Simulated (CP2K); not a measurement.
**C2H6CuN (SMILES C[N](C)[Cu]): PM6**

Aim: the vertical electron affinity of C2H6CuN at PM6, from 2 runs. 

Program for the calculation: CP2K 2026.2.

4 further runs of the same task are left out: 1 that didn't finish, 3 set aside as unsound or not needed.

## Step 1: The structure to begin with

The species is C2H6CuN (10 atoms), meant as a singlet with charge 0. SMILES: `C[N](C)[Cu]`. The shape is that of a PBE0-D4/def2-TZVP optimisation.

Bond lengths: C1–N2 1.441 Å, N2–C3 1.441 Å, N2–Cu4 1.838 Å, C1–H5 1.093 Å, C1–H6 1.105 Å, C1–H7 1.104 Å, C3–H8 1.093 Å, C3–H9 1.105 Å, C3–H10 1.104 Å. Some angles: C1–N2–C3 110.5°, C1–N2–Cu4 116.0°, C3–N2–Cu4 116.0°, N2–C1–H5 111.1°, N2–C1–H6 114.8°, N2–C1–H7 109.3°, N2–C3–H8 111.1°, N2–C3–H9 114.8°, N2–C3–H10 109.3°, H5–C1–H6 107.9°.

## Step 2: The energy at PM6

molecule.xyz reads:

```xyz
10

C     -0.203000     1.019300    -0.587000
N     -0.357400    -0.400300    -0.391500
C      0.575000    -0.876600     0.599000
Cu    -2.084200    -1.008800    -0.231500
H     -0.888400     1.386800    -1.354700
H     -0.351400     1.630700     0.321200
H      0.822700     1.229500    -0.936100
H      0.483700    -1.956800     0.736900
H      0.481400    -0.398800     1.590700
H      1.604700    -0.676300     0.256000
```

calc.inp reads:

```
&GLOBAL
    PROJECT calc
    RUN_TYPE ENERGY
    PRINT_LEVEL MEDIUM
&END GLOBAL

&FORCE_EVAL
    METHOD QUICKSTEP
    &DFT
        &QS
            METHOD PM6
            EPS_DEFAULT 1.0E-10
            &SE
                &COULOMB
                    CUTOFF [angstrom] 50
                    RC_RANGE [angstrom] 0
                &END COULOMB
                &EXCHANGE
                    CUTOFF [angstrom] 50
                    RC_RANGE [angstrom] 0
                &END EXCHANGE
            &END SE
        &END QS
        # isolated system
        &POISSON
            PERIODIC NONE
            POISSON_SOLVER ANALYTIC
        &END POISSON
        &SCF
            SCF_GUESS ATOMIC
            EPS_SCF 1.0E-06
            MAX_SCF 30
            &OT
                MINIMIZER DIIS
                PRECONDITIONER FULL_SINGLE_INVERSE
            &END OT
            &OUTER_SCF
                EPS_SCF 1.0E-06
                MAX_SCF 10
            &END OUTER_SCF
        &END SCF
        &PRINT
            &MOMENTS
                PERIODIC F
                REFERENCE COM
                MAX_MOMENT 1
            &END MOMENTS
            &MO_CUBES
                NLUMO 3
                NHOMO -1
                WRITE_CUBE F
            &END MO_CUBES
            &HIRSHFELD OFF
            &END HIRSHFELD
        &END PRINT
    &END DFT
    # atoms, cell and kinds
    &SUBSYS
        &CELL
            ABC 15.7 15.6 14.9
            PERIODIC NONE
        &END CELL
        &TOPOLOGY
            COORD_FILE_NAME molecule.xyz
            COORD_FILE_FORMAT XYZ
            &CENTER_COORDINATES
            &END CENTER_COORDINATES
        &END TOPOLOGY
    &END SUBSYS
&END FORCE_EVAL
```

On the command line:

```sh
$ OMP_NUM_THREADS=1 cp2k.psmp -i calc.inp -o calc.out
```

Log:

```text
CP2K| version string:                                       CP2K version 2026.2
[...]
 GLOBAL| Method name                                                        CP2K
[...]
 GLOBAL| Run type                                                         ENERGY
[...]
                             - Atoms:                                         10
[...]
                             - Spherical basis functions:                     27
[...]
 Number of electrons:                                                         30
[...]
     1 OT DIIS     0.80E-01    0.0     0.24312645       -38.6131790087 -3.86E+01
[...]
    12 OT DIIS     0.80E-01    0.0     0.00000073       -42.7425341115 -2.79E-10
  *** SCF run converged in    12 steps ***
  Core-core repulsion energy [eV]:                           2098.13648894715834
  Core Hamiltonian energy [eV]:                             -1980.66138650725588
  Two-electron integral energy [eV]:                        -2561.11721030189619
  Electronic energy [eV]:                                   -3261.21999165820444
  Total energy [eV]:                                        -1163.08350271104564
  Atomic reference energy [eV]:                              1166.20837439579691
  Heat of formation [kcal/mol]:                                72.06125866415725
[...]
 SE_DIPOLE| Moment [Debye]          2.21363723       0.07638880      -1.32999675
 SE_DIPOLE| Derivative [a.u.]       0.00000000       0.00000000       0.00000000
 *** WARNING in qs_scf_post_se.F:140 :: Printing of MO cube files not ***
 *** implemented for Semi-Empirical method.                           ***
 ENERGY| Total FORCE_EVAL ( QS ) energy [hartree]            -42.742534111539236
[...]
```

Wall time 0.44 s (1 thread of Arm Neoverse V2, shared host).

## Step 3: The doublet anion at the same level

molecule.xyz is that of step 2.

calc.inp reads:

```
&GLOBAL
  PROJECT calc
  RUN_TYPE ENERGY
  PRINT_LEVEL MEDIUM
&END
&FORCE_EVAL
  METHOD Quickstep
  &DFT
    CHARGE -1
    MULTIPLICITY 2
    UNRESTRICTED_KOHN_SHAM T
    ! Quickstep
    &QS
      METHOD PM6
      EPS_DEFAULT 1.0E-10
      &SE
        &COULOMB
          CUTOFF [angstrom] 50
          RC_RANGE [angstrom] 0
        &END
        &EXCHANGE
          CUTOFF [angstrom] 50
          RC_RANGE [angstrom] 0
        &END
      &END
    &END
    ! cluster boundary conditions
    &POISSON
      PERIODIC NONE
      POISSON_SOLVER ANALYTIC
    &END
    &SCF
      SCF_GUESS ATOMIC
      EPS_SCF 1.0E-06
      MAX_SCF 40
      &OT
        MINIMIZER DIIS
        PRECONDITIONER FULL_ALL
      &END
      &OUTER_SCF
        EPS_SCF 1.0E-06
        MAX_SCF 8
      &END
    &END
    ! extra output
    &PRINT
      &MOMENTS
        PERIODIC F
        REFERENCE COM
        MAX_MOMENT 1
      &END
      &MO_CUBES
        NLUMO 1
        NHOMO -1
        WRITE_CUBE F
      &END
      &HIRSHFELD OFF
      &END
    &END
  &END
  &SUBSYS
    &CELL
      ABC 15.7 15.6 14.9
      PERIODIC NONE
    &END
    &TOPOLOGY
      COORD_FILE_NAME molecule.xyz
      COORD_FILE_FORMAT XYZ
      &CENTER_COORDINATES
      &END
    &END
  &END
&END
```

On the command line:

```sh
$ OMP_NUM_THREADS=1 cp2k.psmp calc.inp > calc.out
```

Log:

```text
CP2K| version string:                                       CP2K version 2026.2
[...]
 GLOBAL| Method name                                                        CP2K
[...]
 GLOBAL| Run type                                                         ENERGY
[...]
                             - Atoms:                                         10
[...]
                             - Spherical basis functions:                     27
[...]
 Number of electrons:                                                         16
[...]
     1 OT DIIS     0.15E+00    0.0     0.13299170       -38.6336799478 -3.86E+01
[...]
    11 OT DIIS     0.15E+00    0.0     0.00000095       -42.6910091271 -2.16E-10
  *** SCF run converged in    11 steps ***
  Core-core repulsion energy [eV]:                           2098.13648894715834
  Core Hamiltonian energy [eV]:                             -2040.41878514228893
  Two-electron integral energy [eV]:                        -2438.79828077054981
  Electronic energy [eV]:                                   -3259.81792552756406
  Total energy [eV]:                                        -1161.68143658040526
  Atomic reference energy [eV]:                              1166.20837439579691
  Heat of formation [kcal/mol]:                               104.39367429496312
[...]
 SE_DIPOLE| Moment [Debye]          2.41972928       0.30725328      -1.09613461
 SE_DIPOLE| Derivative [a.u.]       0.00000000       0.00000000       0.00000000
 *** WARNING in qs_scf_post_se.F:140 :: Printing of MO cube files not ***
 *** implemented for Semi-Empirical method.                           ***
 ENERGY| Total FORCE_EVAL ( QS ) energy [hartree]            -42.691009127068355
[...]
```

Wall time 0.8 s (1 thread of Arm Neoverse V2, shared host).

## Step 4: What came out

At PM6:

```
                                         quantity           value
                    singlet C2H6CuN: total energy    -42.74253 Eh
                   singlet C2H6CuN: dipole moment          2.58 D
               singlet C2H6CuN: heat of formation   72.1 kcal/mol
                      doublet anion: total energy    -42.69101 Eh
                 doublet anion: heat of formation  104.4 kcal/mol
vertical electron affinity (to the doublet anion)       -1.402 eV
```

In words: The anion lies 1.40 eV (32 kcal/mol) above the neutral: the electron isn't bound at this level.
